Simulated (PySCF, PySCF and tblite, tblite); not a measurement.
# C₄H₁₁BO: a scan of pyramidal angle, part 3 of 4

PySCF and tblite. Atoms count from 0. The steps go on from the part before.

## 14. Couplings, coordinate held at 39.1: B3LYP/6-31G*+pcJ-1

What the job is given:

```
{"job": {"kind": "j", "xc": "B3LYP", "basis": {"default": "6-31G*", "H": "pcJ-1", "B": "pcJ-1"}, "nuclei": ["H", "B"], "every": 2, "pop": false}, "charge": 0, "multiplicity": 1}
B      1.823526    -0.428760    -0.417580
O      0.713130    -0.036968     0.859736
C      0.074504     1.202131     0.549601
C     -0.959673     0.917844    -0.540938
C     -1.271698    -0.572822    -0.345622
C     -0.372136    -0.964984     0.828155
H      2.828228    -0.579922     0.191219
H      1.426489    -1.420084    -0.928880
H      1.849305     0.503149    -1.147643
H      0.839321     1.918474     0.258286
H     -0.420838     1.555400     1.465191
H     -0.531009     1.095106    -1.524668
H     -1.837430     1.550486    -0.422416
H     -1.006281    -1.140900    -1.234407
H     -2.319263    -0.756138    -0.113137
H      0.037768    -1.969686     0.754993
H     -0.916902    -0.865929     1.777906
```

Log:

```text
coarse grid: 13336 points
cycle   1  E = -259.0749000620  dE =  5.338e-01  |g| = 4.533e-01  |ddm| = 3.209e+00
cycle   2  E = -259.0674077275  dE =  7.492e-03  |g| = 5.211e-01  |ddm| = 8.857e-01
cycle   3  E = -259.1274804278  dE = -6.007e-02  |g| = 1.083e-01  |ddm| = 4.910e-01
cycle   4  E = -259.1294740334  dE = -1.994e-03  |g| = 3.680e-02  |ddm| = 9.169e-02
cycle   5  E = -259.1297610822  dE = -2.870e-04  |g| = 7.896e-03  |ddm| = 3.265e-02
cycle   6  E = -259.1297739263  dE = -1.284e-05  |g| = 2.157e-03  |ddm| = 8.274e-03
cycle   7  E = -259.1297751751  dE = -1.249e-06  |g| = 2.574e-04  |ddm| = 2.118e-03
final grid: 126344 points
cycle   8  E = -259.0983772499  dE = -6.343e-05  |g| = 7.751e-03  |ddm| = 2.663e-02
cycle   9  E = -259.0983650245  dE =  1.223e-05  |g| = 1.104e-02  |ddm| = 1.361e-02
cycle  10  E = -259.0983909924  dE = -2.597e-05  |g| = 1.230e-03  |ddm| = 7.956e-03
cycle  11  E = -259.0983912772  dE = -2.848e-07  |g| = 4.267e-04  |ddm| = 1.358e-03
cycle  12  E = -259.0983913148  dE = -3.762e-08  |g| = 6.308e-05  |ddm| = 3.941e-04
cycle  13  E = -259.0983913157  dE = -9.320e-10  |g| = 1.351e-05  |ddm| = 6.547e-05
converged SCF energy = -259.0983913157

Indirect spin-spin couplings (Hz)
  i      j    bonds     total        FC       PSO       DSO        SD
  0 B    6 H    1    117.224   117.213    -0.916     0.666     0.261
  0 B    7 H    1    120.247   120.248    -1.007     0.754     0.252
  0 B    8 H    1    120.166   120.167    -1.005     0.753     0.251
  0 B    9 H    3      1.045     0.994    -0.103     0.188    -0.035
  0 B   10 H    3      2.474     2.640     0.420    -0.611     0.025
  0 B   15 H    3      1.048     0.996    -0.104     0.189    -0.034
  0 B   16 H    3      2.472     2.637     0.421    -0.611     0.025
  6 H    7 H    2     -8.391    -8.482     1.440    -1.349         -
  6 H    8 H    2     -8.477    -8.567     1.439    -1.349         -
  6 H   10 H    4     -0.197     0.168     1.006    -1.371         -
  6 H   11 H    5      0.225     0.300     0.695    -0.770         -
  6 H   12 H    5     -0.363    -0.018     1.086    -1.431         -
  6 H   13 H    5      0.224     0.299     0.684    -0.760         -
  6 H   14 H    5     -0.359    -0.014     1.081    -1.426         -
  6 H   16 H    4     -0.254     0.109     0.994    -1.357         -
  7 H    8 H    2     -6.776    -6.899     1.300    -1.177         -
  7 H   10 H    4      0.646     1.133     1.330    -1.817         -
  7 H   11 H    5      0.199     0.096    -0.302     0.405         -
  7 H   12 H    5     -0.257     0.136     0.947    -1.340         -
  7 H   13 H    5      0.294    -0.169    -1.555     2.018         -
  7 H   15 H    4      0.243    -0.259    -1.549     2.050         -
  7 H   16 H    4      0.494     1.001     1.061    -1.569         -
  8 H    9 H    4      0.206    -0.308    -1.586     2.099         -
  8 H   10 H    4      0.509     1.013     1.054    -1.559         -
  8 H   11 H    5      0.293    -0.162    -1.526     1.982         -
  8 H   13 H    5      0.157     0.072    -0.236     0.320         -
  8 H   14 H    5     -0.292     0.100     0.957    -1.349         -
  8 H   16 H    4      0.728     1.212     1.332    -1.816         -
  9 H   10 H    2    -11.330   -10.883     1.619    -2.067         -
  9 H   11 H    3      9.351     9.244    -0.246     0.353         -
  9 H   12 H    3      0.622     1.084     0.934    -1.395         -
  9 H   13 H    4     -0.419     0.078     1.028    -1.525         -
  9 H   14 H    4     -1.300    -0.645     1.418    -2.073         -
  9 H   15 H    4      0.910     1.602     1.591    -2.283         -
  9 H   16 H    4     -1.019    -0.313     1.405    -2.111         -
 10 H   11 H    3     10.840    11.719     1.632    -2.511         -
 10 H   12 H    3      8.439     8.264    -0.234     0.409         -
 10 H   13 H    4     -1.109    -0.450     1.457    -2.116         -
 10 H   14 H    4     -0.482    -0.260     0.395    -0.616         -
 10 H   15 H    4     -1.019    -0.313     1.406    -2.113         -
 11 H   12 H    2    -13.164   -12.761     1.878    -2.282         -
 11 H   13 H    3     14.615    14.373    -0.460     0.703         -
 11 H   14 H    3      4.454     5.152     1.380    -2.079         -
 11 H   15 H    4     -0.436     0.057     1.017    -1.510         -
 11 H   16 H    4     -1.106    -0.446     1.458    -2.118         -
 12 H   13 H    3      4.267     4.960     1.369    -2.062         -
 12 H   14 H    3     12.543    12.402    -0.185     0.326         -
 12 H   15 H    4     -1.295    -0.639     1.421    -2.076         -
 12 H   16 H    4     -0.494    -0.265     0.413    -0.643         -
 13 H   14 H    2    -13.132   -12.728     1.878    -2.282         -
 13 H   15 H    3      9.394     9.286    -0.247     0.355         -
 13 H   16 H    3     10.724    11.599     1.627    -2.502         -
 14 H   15 H    3      0.672     1.138     0.942    -1.409         -
 14 H   16 H    3      8.558     8.378    -0.243     0.424         -
 15 H   16 H    2    -11.353   -10.906     1.620    -2.067         -
```

Run time: 15 s. Hardware: 1 thread of AMD EPYC 9R45, shared host; peak memory 0.88 GiB.

In short: HOMO -7.66 eV, LUMO 0.75 eV; dipole 4.77 D.

## 15. Couplings, coordinate held at -0.3: B3LYP/6-31G*+pcJ-1

What the job is given:

```
{"job": {"kind": "j", "xc": "B3LYP", "basis": {"default": "6-31G*", "H": "pcJ-1", "B": "pcJ-1"}, "nuclei": ["H", "B"], "every": 2, "pop": false}, "charge": 0, "multiplicity": 1}
B      2.230050    -0.473594    -0.030980
O      0.657988    -0.116078     0.200050
C      0.102785     1.177826     0.185441
C     -1.295987     1.011687    -0.428560
C     -1.594824    -0.491688    -0.282967
C     -0.370105    -1.042036     0.460100
H      2.736020    -0.453692     1.046534
H      2.210680    -1.550301    -0.531140
H      2.615772     0.385204    -0.754541
H      0.764389     1.819553    -0.396024
H      0.035923     1.569375     1.211297
H     -1.292753     1.303694    -1.477131
H     -2.028266     1.624662     0.093297
H     -1.687975    -0.960909    -1.260988
H     -2.511416    -0.675821     0.273448
H     -0.040972    -2.018077     0.105047
H     -0.560527    -1.098701     1.542301
```

Log:

```text
coarse grid: 13336 points
cycle   1  E = -259.0791301635  dE =  5.758e-01  |g| = 4.629e-01  |ddm| = 3.214e+00
cycle   2  E = -259.0658681921  dE =  1.326e-02  |g| = 5.577e-01  |ddm| = 9.263e-01
cycle   3  E = -259.1341743502  dE = -6.831e-02  |g| = 1.046e-01  |ddm| = 5.350e-01
cycle   4  E = -259.1360987528  dE = -1.924e-03  |g| = 3.071e-02  |ddm| = 8.640e-02
cycle   5  E = -259.1363057444  dE = -2.070e-04  |g| = 7.112e-03  |ddm| = 2.708e-02
cycle   6  E = -259.1363167205  dE = -1.098e-05  |g| = 2.109e-03  |ddm| = 7.577e-03
cycle   7  E = -259.1363179196  dE = -1.199e-06  |g| = 1.938e-04  |ddm| = 2.064e-03
final grid: 126344 points
cycle   8  E = -259.1031815323  dE = -6.179e-05  |g| = 6.871e-03  |ddm| = 2.567e-02
cycle   9  E = -259.1031759445  dE =  5.588e-06  |g| = 8.506e-03  |ddm| = 1.233e-02
cycle  10  E = -259.1031932244  dE = -1.728e-05  |g| = 7.275e-04  |ddm| = 6.783e-03
cycle  11  E = -259.1031933090  dE = -8.463e-08  |g| = 3.913e-04  |ddm| = 9.368e-04
cycle  12  E = -259.1031933392  dE = -3.017e-08  |g| = 8.215e-05  |ddm| = 3.670e-04
cycle  13  E = -259.1031933406  dE = -1.392e-09  |g| = 1.323e-05  |ddm| = 6.630e-05
cycle  14  E = -259.1031933406  dE = -5.082e-11  |g| = 2.741e-06  |ddm| = 1.438e-05
converged SCF energy = -259.1031933406

Indirect spin-spin couplings (Hz)
  i      j    bonds     total        FC       PSO       DSO        SD
  0 B    6 H    1    115.055   114.936    -0.787     0.694     0.210
  0 B    7 H    1    113.761   113.654    -0.816     0.720     0.202
  0 B    8 H    1    113.664   113.556    -0.816     0.721     0.202
  0 B    9 H    3      1.070     1.030    -0.031     0.085    -0.015
  0 B   10 H    3     -0.051     0.060     0.212    -0.328     0.005
  0 B   15 H    3      1.070     1.028    -0.029     0.085    -0.014
  0 B   16 H    3     -0.031     0.081     0.222    -0.341     0.007
  6 H    7 H    2     -7.305    -7.374     1.506    -1.438         -
  6 H    8 H    2     -7.437    -7.506     1.499    -1.430         -
  6 H   11 H    5     -0.263     0.002     0.851    -1.116         -
  6 H   13 H    5     -0.251     0.007     0.846    -1.103         -
  7 H    8 H    2     -8.901    -8.953     1.450    -1.397         -
  7 H    9 H    4      0.361     0.513     0.827    -0.979         -
  7 H   10 H    4     -0.346     0.013     1.233    -1.592         -
  7 H   11 H    5     -0.153     0.022     0.431    -0.607         -
  7 H   12 H    5     -0.170     0.183     0.949    -1.302         -
  7 H   14 H    5     -0.242     0.075     0.765    -1.082         -
  7 H   16 H    4     -0.388    -0.126     0.629    -0.892         -
  8 H   10 H    4     -0.364    -0.117     0.587    -0.835         -
  8 H   12 H    5     -0.227     0.093     0.780    -1.100         -
  8 H   13 H    5     -0.164    -0.004     0.389    -0.548         -
  8 H   15 H    4      0.330     0.487     0.850    -1.007         -
  8 H   16 H    4     -0.306     0.056     1.232    -1.595         -
  9 H   10 H    2    -10.914   -10.476     1.630    -2.068         -
  9 H   11 H    3     10.838    10.689    -0.243     0.392         -
  9 H   12 H    3      1.546     2.086     1.074    -1.614         -
  9 H   13 H    4     -0.534    -0.092     0.883    -1.325         -
  9 H   14 H    4     -1.256    -0.607     1.427    -2.076         -
  9 H   16 H    4     -1.307    -0.593     1.485    -2.198         -
 10 H   11 H    3      9.672    10.490     1.577    -2.395         -
 10 H   12 H    3      9.532     9.331    -0.278     0.479         -
 10 H   13 H    4     -1.079    -0.428     1.464    -2.115         -
 10 H   14 H    4     -0.592    -0.314     0.530    -0.808         -
 10 H   15 H    4     -1.312    -0.603     1.477    -2.186         -
 10 H   16 H    4      0.154    -0.009    -0.496     0.660         -
 11 H   12 H    2    -13.242   -12.848     1.911    -2.305         -
 11 H   13 H    3     14.678    14.443    -0.349     0.584         -
 11 H   14 H    3      3.783     4.453     1.349    -2.018         -
 11 H   15 H    4     -0.447     0.030     0.980    -1.456         -
 11 H   16 H    4     -1.108    -0.461     1.454    -2.101         -
 12 H   13 H    3      5.198     5.908     1.430    -2.139         -
 12 H   14 H    3     12.872    12.706    -0.205     0.371         -
 12 H   15 H    4     -1.290    -0.640     1.415    -2.065         -
 12 H   16 H    4     -0.486    -0.266     0.393    -0.612         -
 13 H   14 H    2    -13.224   -12.826     1.912    -2.309         -
 13 H   15 H    3     10.377    10.242    -0.219     0.354         -
 13 H   16 H    3     10.514    11.361     1.627    -2.474         -
 14 H   15 H    3      0.949     1.450     1.010    -1.511         -
 14 H   16 H    3      8.567     8.389    -0.223     0.401         -
 15 H   16 H    2    -10.830   -10.387     1.633    -2.076         -
```

Wall time 15 s (1 thread of AMD EPYC 9R45, shared host); peak memory 0.9 GiB.

Key values: HOMO -7.14 eV, LUMO 0.56 eV; dipole 5.81 D.

## 16. Couplings, coordinate held at -39.3: B3LYP/6-31G*+pcJ-1

What the job is given:

```
{"job": {"kind": "j", "xc": "B3LYP", "basis": {"default": "6-31G*", "H": "pcJ-1", "B": "pcJ-1"}, "nuclei": ["H", "B"], "every": 2, "pop": false}, "charge": 0, "multiplicity": 1}
B      2.152255    -0.422354     0.221112
O      0.661311    -0.190926    -0.484211
C      0.177112     1.098764    -0.109803
C     -1.334755     1.032929    -0.344400
C     -1.647756    -0.464791    -0.178193
C     -0.276860    -1.071273     0.134453
H      2.000753    -0.259054     1.392424
H      2.436672    -1.535925    -0.070606
H      2.839644     0.398529    -0.288653
H      0.689304     1.840924    -0.722636
H      0.406372     1.285994     0.943731
H     -1.587509     1.373827    -1.347216
H     -1.871174     1.652086     0.371208
H     -2.055379    -0.881213    -1.098322
H     -2.355070    -0.655289     0.626068
H     -0.127781    -2.068002    -0.281282
H     -0.094724    -1.103662     1.212993
```

Log:

```text
coarse grid: 13336 points
cycle   1  E = -259.0807377737  dE =  5.603e-01  |g| = 4.461e-01  |ddm| = 3.215e+00
cycle   2  E = -259.0751242156  dE =  5.614e-03  |g| = 5.077e-01  |ddm| = 8.642e-01
cycle   3  E = -259.1323468353  dE = -5.722e-02  |g| = 1.155e-01  |ddm| = 4.845e-01
cycle   4  E = -259.1346983416  dE = -2.352e-03  |g| = 3.210e-02  |ddm| = 9.109e-02
cycle   5  E = -259.1349219868  dE = -2.236e-04  |g| = 7.138e-03  |ddm| = 2.750e-02
cycle   6  E = -259.1349325763  dE = -1.059e-05  |g| = 2.340e-03  |ddm| = 7.662e-03
cycle   7  E = -259.1349340257  dE = -1.449e-06  |g| = 2.332e-04  |ddm| = 2.201e-03
final grid: 126344 points
cycle   8  E = -259.1038832499  dE = -6.628e-05  |g| = 7.943e-03  |ddm| = 2.849e-02
cycle   9  E = -259.1038718008  dE =  1.145e-05  |g| = 1.106e-02  |ddm| = 1.337e-02
cycle  10  E = -259.1038975223  dE = -2.572e-05  |g| = 1.258e-03  |ddm| = 7.717e-03
cycle  11  E = -259.1038978351  dE = -3.128e-07  |g| = 4.017e-04  |ddm| = 1.383e-03
cycle  12  E = -259.1038978682  dE = -3.305e-08  |g| = 8.411e-05  |ddm| = 3.830e-04
cycle  13  E = -259.1038978698  dE = -1.688e-09  |g| = 1.514e-05  |ddm| = 7.996e-05
cycle  14  E = -259.1038978699  dE = -6.548e-11  |g| = 2.843e-06  |ddm| = 1.663e-05
converged SCF energy = -259.1038978699

Indirect spin-spin couplings (Hz)
  i      j    bonds     total        FC       PSO       DSO        SD
  0 B    6 H    1    117.682   117.593    -0.889     0.778     0.201
  0 B    7 H    1    115.033   114.921    -0.830     0.719     0.223
  0 B    8 H    1    115.077   114.966    -0.830     0.720     0.222
  0 B    9 H    3      0.080     0.159     0.020    -0.081    -0.019
  0 B   10 H    3      1.562     1.527    -0.176     0.234    -0.022
  0 B   11 H    4     -0.250    -0.151     0.308    -0.427     0.020
  0 B   12 H    4     -0.238    -0.130     0.283    -0.394     0.003
  0 B   13 H    4     -0.249    -0.150     0.307    -0.427     0.020
  0 B   14 H    4     -0.238    -0.130     0.283    -0.395     0.003
  0 B   15 H    3      0.080     0.159     0.021    -0.081    -0.019
  0 B   16 H    3      1.564     1.529    -0.176     0.233    -0.022
  6 H    7 H    2     -6.908    -7.008     1.411    -1.312         -
  6 H    8 H    2     -6.898    -6.997     1.412    -1.313         -
  6 H    9 H    4     -0.398    -0.209     0.552    -0.741         -
  6 H   10 H    4     -0.491    -1.024    -1.631     2.165         -
  6 H   15 H    4     -0.396    -0.207     0.551    -0.739         -
  6 H   16 H    4     -0.482    -1.014    -1.629     2.162         -
  7 H    8 H    2     -8.852    -8.918     1.499    -1.434         -
  7 H    9 H    4     -0.332    -0.091     1.049    -1.290         -
  7 H   11 H    5     -0.169     0.116     0.832    -1.117         -
  7 H   12 H    5     -0.179     0.136     0.948    -1.264         -
  7 H   13 H    5     -0.252    -0.029     0.570    -0.793         -
  7 H   14 H    5     -0.322    -0.047     0.756    -1.031         -
  7 H   15 H    4      0.358     0.114    -0.859     1.103         -
  7 H   16 H    4      0.577     0.506    -0.075     0.146         -
  8 H    9 H    4      0.357     0.112    -0.861     1.106         -
  8 H   10 H    4      0.582     0.510    -0.078     0.150         -
  8 H   11 H    5     -0.252    -0.029     0.571    -0.794         -
  8 H   12 H    5     -0.322    -0.047     0.755    -1.031         -
  8 H   13 H    5     -0.172     0.113     0.831    -1.115         -
  8 H   14 H    5     -0.175     0.141     0.949    -1.265         -
  8 H   15 H    4     -0.332    -0.091     1.049    -1.290         -
  9 H   10 H    2    -11.545   -11.122     1.573    -1.996         -
  9 H   11 H    3      9.569     9.464    -0.142     0.247         -
  9 H   12 H    3      0.691     1.156     0.954    -1.418         -
  9 H   13 H    4     -0.380     0.112     1.014    -1.506         -
  9 H   14 H    4     -1.286    -0.631     1.417    -2.071         -
  9 H   15 H    4      0.832     1.519     1.581    -2.267         -
  9 H   16 H    4     -1.182    -0.482     1.402    -2.102         -
 10 H   11 H    3     11.466    12.340     1.640    -2.514         -
 10 H   12 H    3      8.587     8.420    -0.237     0.404         -
 10 H   13 H    4     -1.132    -0.470     1.443    -2.106         -
 10 H   14 H    4     -0.505    -0.279     0.377    -0.603         -
 10 H   15 H    4     -1.182    -0.483     1.401    -2.101         -
 10 H   16 H    4      0.163    -0.257    -1.117     1.538         -
 11 H   12 H    2    -13.392   -13.006     1.915    -2.301         -
 11 H   13 H    3     14.027    13.797    -0.329     0.558         -
 11 H   14 H    3      4.246     4.937     1.402    -2.093         -
 11 H   15 H    4     -0.373     0.120     1.020    -1.513         -
 11 H   16 H    4     -1.134    -0.472     1.443    -2.106         -
 12 H   13 H    3      4.321     5.014     1.406    -2.099         -
 12 H   14 H    3     12.710    12.557    -0.180     0.333         -
 12 H   15 H    4     -1.288    -0.634     1.416    -2.070         -
 12 H   16 H    4     -0.500    -0.278     0.370    -0.593         -
 13 H   14 H    2    -13.326   -12.938     1.917    -2.305         -
 13 H   15 H    3      9.535     9.431    -0.142     0.246         -
 13 H   16 H    3     11.496    12.371     1.642    -2.518         -
 14 H   15 H    3      0.668     1.130     0.950    -1.413         -
 14 H   16 H    3      8.526     8.361    -0.234     0.399         -
 15 H   16 H    2    -11.553   -11.131     1.573    -1.995         -
```

Wall time 15 s (1 thread of AMD EPYC 9R45, shared host); peak memory 0.9 GiB.

In short: HOMO -7.73 eV, LUMO 0.67 eV; dipole 5.37 D.

(Part 3 of 4 ends here.)
